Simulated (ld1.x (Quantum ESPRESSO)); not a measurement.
# N: variants of one ultrasoft potential, part 2 of 2

One potential is built and tested. Then one design choice at a time is changed, to learn what it costs or gains.

ld1.x (Quantum ESPRESSO) 7.5; first potential LDA (PZ), scalar-relativistic. The steps go on from the part before.

## 7. Changed: waves 2p channel at 0.72 Ry: rcut 2.05, rcutus 2.40 bohr

Input file N.in:

```
 &input
   title='N', zed=7., rel=1, dft='PZ', iswitch=3,
   config='[He] 2s1.5 2p3.5',
   nld=2, rlderiv=2.60, eminld=-3.0, emaxld=5.0, deld=0.02
 /
 &inputp
   pseudotype=3, tm=.true., lloc=-1, rcloc=1.70,
   nlcc=.true., new_core_ps=.true., rcore=0.85,
   which_augfun='PSQ', rmatch_augfun=0.75,
   file_pseudopw='N.UPF', file_wfcaegen='ae.wfc', file_wfcncgen='nc.wfc', file_beta='beta', file_chi='chi', file_wfcusgen='us.wfc'
 /
4
2S  1  0   1.50   0.00  0.75  0.95  0.0
2S  1  0   0.00  -1.00  0.75  0.95  0.0
2P  2  1   3.50   0.00  2.05  2.40  0.0
2P  2  1   0.00   0.72  2.05  2.40  0.0
 &test
   configts(1)='2s1.5 2p3.5'
 /
```

Launch:

```console
ld1.x < N.in > N.out
```

Output in N.out (without the banner and most projector matrices):

```text
     Program LD1 v.7.5
     [... all-electron run as in step 2 ...]


     --------------------- Generating US pseudopotential ---------------------

      Generating local potential from pseudized AE potential:
      Matching radius rcloc =   1.7000

      Local pseudo, rcloc= 1.697 Estimated cut-off energy=     8.47 Ry

      Computing core charge for nlcc:

       r > 0.85 : true rho core
      Core charge pseudized with two Bessel functions
      Integrated core pseudo-charge :   0.15
      Wfc-us  2S rcutus= 0.955  Estimated cut-off energy=    48.02 Ry
      Wfc-us  2S rcutus= 0.955  Estimated cut-off energy=    48.61 Ry
      Wfc-us  2P rcutus= 2.409  Estimated cut-off energy=    13.95 Ry
      Wfc-us  2P rcutus= 2.409  Estimated cut-off energy=    27.89 Ry

     Q pseudized with Bessel functions
     Expected ecutrho=     438.6471 due to l1=  1   l2=  1

     ------------------- End of pseudopotential generation -------------------

     [... all-electron run as in step 2 ...]


     Computing logarithmic derivative in   2.61264
     Computing logarithmic derivative in   2.61264
     Computing the partial wave expansion
     R is outside the sphere for l=    0 j= 0.00
     R is outside the sphere for l=    0 j= 0.00
     R is outside the sphere for l=    1 j= 0.00
     R is outside the sphere for l=    1 j= 0.00

     ---------------------- Testing the pseudopotential ----------------------

     N
     scalar relativistic calculation

     atomic number is  7.00   valence charge is  5.00
     dft =PZ   lsd =0 sic =0 latt =0  beta=0.20 tr2=1.0E-14
     mesh =1085 r(mesh) =  99.89202 xmin = -7.00 dx = 0.01250

     n l     nl             e AE (Ry)        e PS (Ry)    De AE-PS (Ry)
     1 0     2S   1( 1.50)       -1.37066       -1.37066        0.00000
     2 1     2P   1( 3.50)       -0.54719       -0.54719        0.00000

     eps = 5.8E-16  iter =  3

     Etot =    -107.696363 Ry,     -53.848182 Ha,   -1465.283669 eV
     Etotps =   -19.054249 Ry,      -9.527124 Ha,    -259.246259 eV

     Ekin =       5.237213 Ry,       2.618607 Ha,      71.255916 eV
     Encl =     -39.346057 Ry,     -19.673028 Ha,    -535.330373 eV
     Ehrt =      16.208975 Ry,       8.104487 Ha,     220.534338 eV
     Ecxc =      -4.566185 Ry,      -2.283093 Ha,     -62.126117 eV
     (Ecc =      -0.128616 Ry,      -0.064308 Ha,      -1.749907 eV)
     Epseu=       3.411805 Ry,       1.705903 Ha,      46.419976 eV

     ---------------------- End of pseudopotential test ----------------------
```

Run time: 0.42 s. Hardware: 1 thread, shared host. (Generation and the later configuration tests together.)

The test run was repeated on this file; only its results are given.

8 tests gave no usable energy difference (2s2 2p2; 2s2 2p1; 2s1 2p3; 2s1 2p0; others); the test run stopped with "negative rho".

Energies count from the reference configuration 2s1.5 2p3.5; the error is all-electron less pseudo.

```csv
valence configuration,charge,ΔE all-electron (eV),error AE − PS (meV)
2s2 2p3,0,-5.596,+2.5
```

Compared with the first run, the loose cutoff stays at 25 Ry, the largest error in the tests that it solved is +2.5 meV (2s2 2p3) and there is no bound ghost.

## 8. Results

The summary covers parts 1 to 2.

Cutoffs, loose and tight: the cutoffs (Ry, on a coarse ladder) from which the occupation-weighted sum of valence levels, in a spherical-Bessel basis at the reference potential, stays within 10 and 1 mRy of its value at 400 Ry; empty and scattering waves don't count. The number of plane waves in a given cell goes as the cutoff to the power 3/2; it is given for the loose cutoff, relative to the first potential. Test errors are all-electron less pseudo; runs with another core, reference, functional or relativity have tests of their own. The phase difference is the largest within 1 Ry of zero, over the channels with partial waves. A dash means not determined. The table holds 9 more runs of the series, not printed above.

| change | outcome | cutoff, loose | cutoff, tight | plane waves, relative | bound ghosts | largest test error (meV) | phase difference near zero (rad) | lowest overlap eigenvalue (Bessel basis) |
| --- | --- | --- | --- | --- | --- | --- | --- | --- |
| first potential | generated | 25 Ry | 40 Ry | 1.00 | none | +266 | 0.003 | 0.605 |
| core correction Bessel-smoothed model core inside 0.66 bohr (was Bessel-smoothed model core inside 0.85 bohr) | generated | 25 Ry | 40 Ry | 1.00 | none | +46 | 0.003 | 0.605 |
| waves 2p channel at 0.72 Ry: rcut 2.05, rcutus 2.40 bohr | generated | 25 Ry | 40 Ry | 1.00 | none | +2.5 (8 tests unsolved) | 0.004 | 0.202 |
| local potential all-electron potential smoothed inside 2.42 bohr (lloc = -1) | generated | 21 Ry | 40 Ry | 0.77 | none | +521 | 0.006 | 0.400 |
| waves 2s (bound): rcut 0.75, rcutus 1.16 bohr; 2s channel at -1 Ry: rcut 0.75, rcutus 1.16 bohr | generated, overlap not positive | – | – | – | not determined | +201 | 0.003 | -6.186 |
| type PAW; local potential all-electron potential smoothed inside 1.30 bohr (lloc = -1); augmentation GAUSS, radius 0.65 bohr | generated | 25 Ry | 40 Ry | 1.00 | none | +524 (5 tests unsolved) | 0.003 | 0.518 |
| functional PBE | generated | 25 Ry | 40 Ry | 1.00 | none | +272 | 0.003 | 0.609 |
| all radii scaled by 1.29 (s 1.22, p 3.10 bohr); local potential all-electron potential smoothed inside 2.20 bohr (lloc = -1); augmentation PSQ, radius 0.96 bohr | generated | 15 Ry | 25 Ry | 0.46 | none | +507 | 0.010 | 0.704 |
| local potential all-electron potential smoothed inside 1.95 bohr (lloc = -2) | generated | 21 Ry | 40 Ry | 0.77 | none | +456 | 0.005 | 0.300 |
| waves 2p (bound): rcut 2.05, rcutus 3.46 bohr; 2p channel at 1.3 Ry: rcut 2.05, rcutus 3.46 bohr | generated | 25 Ry | 40 Ry | 1.00 | none | +263 | 0.001 | 0.605 |
| augmentation PSQ, inside the norm-conserving radii | generated | 25 Ry | 40 Ry | 1.00 | none | +1491 | 0.003 | 0.605 |
| reference 2s2 2p3 | generated | 30 Ry | 40 Ry | 1.31 | none | +276 | 0.003 | 0.603 |

In words: The softest is the variant "all radii scaled by 1.29 (s 1.22, p 3.10 bohr); local potential all-electron …", at 15 Ry; the highest cutoff read, 30 Ry, costs 2.8 times the plane waves. Among those with the same tests and no ghost or faulty overlap, the variant "core correction Bessel-smoothed model core inside 0.66 bohr …" has the smallest worst error, +46 meV.

The first potential by itself. The worst unpolarised test, 2s1 2p0, is off by 266 meV on 161.7 eV; by total energies transferability rates as fair for so large an energy. That test lies far up in energy; among those under 40 eV, nearer to bonding, the largest error is 22 meV. Freezing the core alone would shift it much less, so the error comes from the pseudisation. The potential is soft on the atom at that tolerance: the looser tolerance needs 25 Ry. The slowest occupied level is 2s: taken alone it needs 40 Ry to come within 1 mRy, against 15 Ry for 2p. It is free of bound ghosts as far as tested.
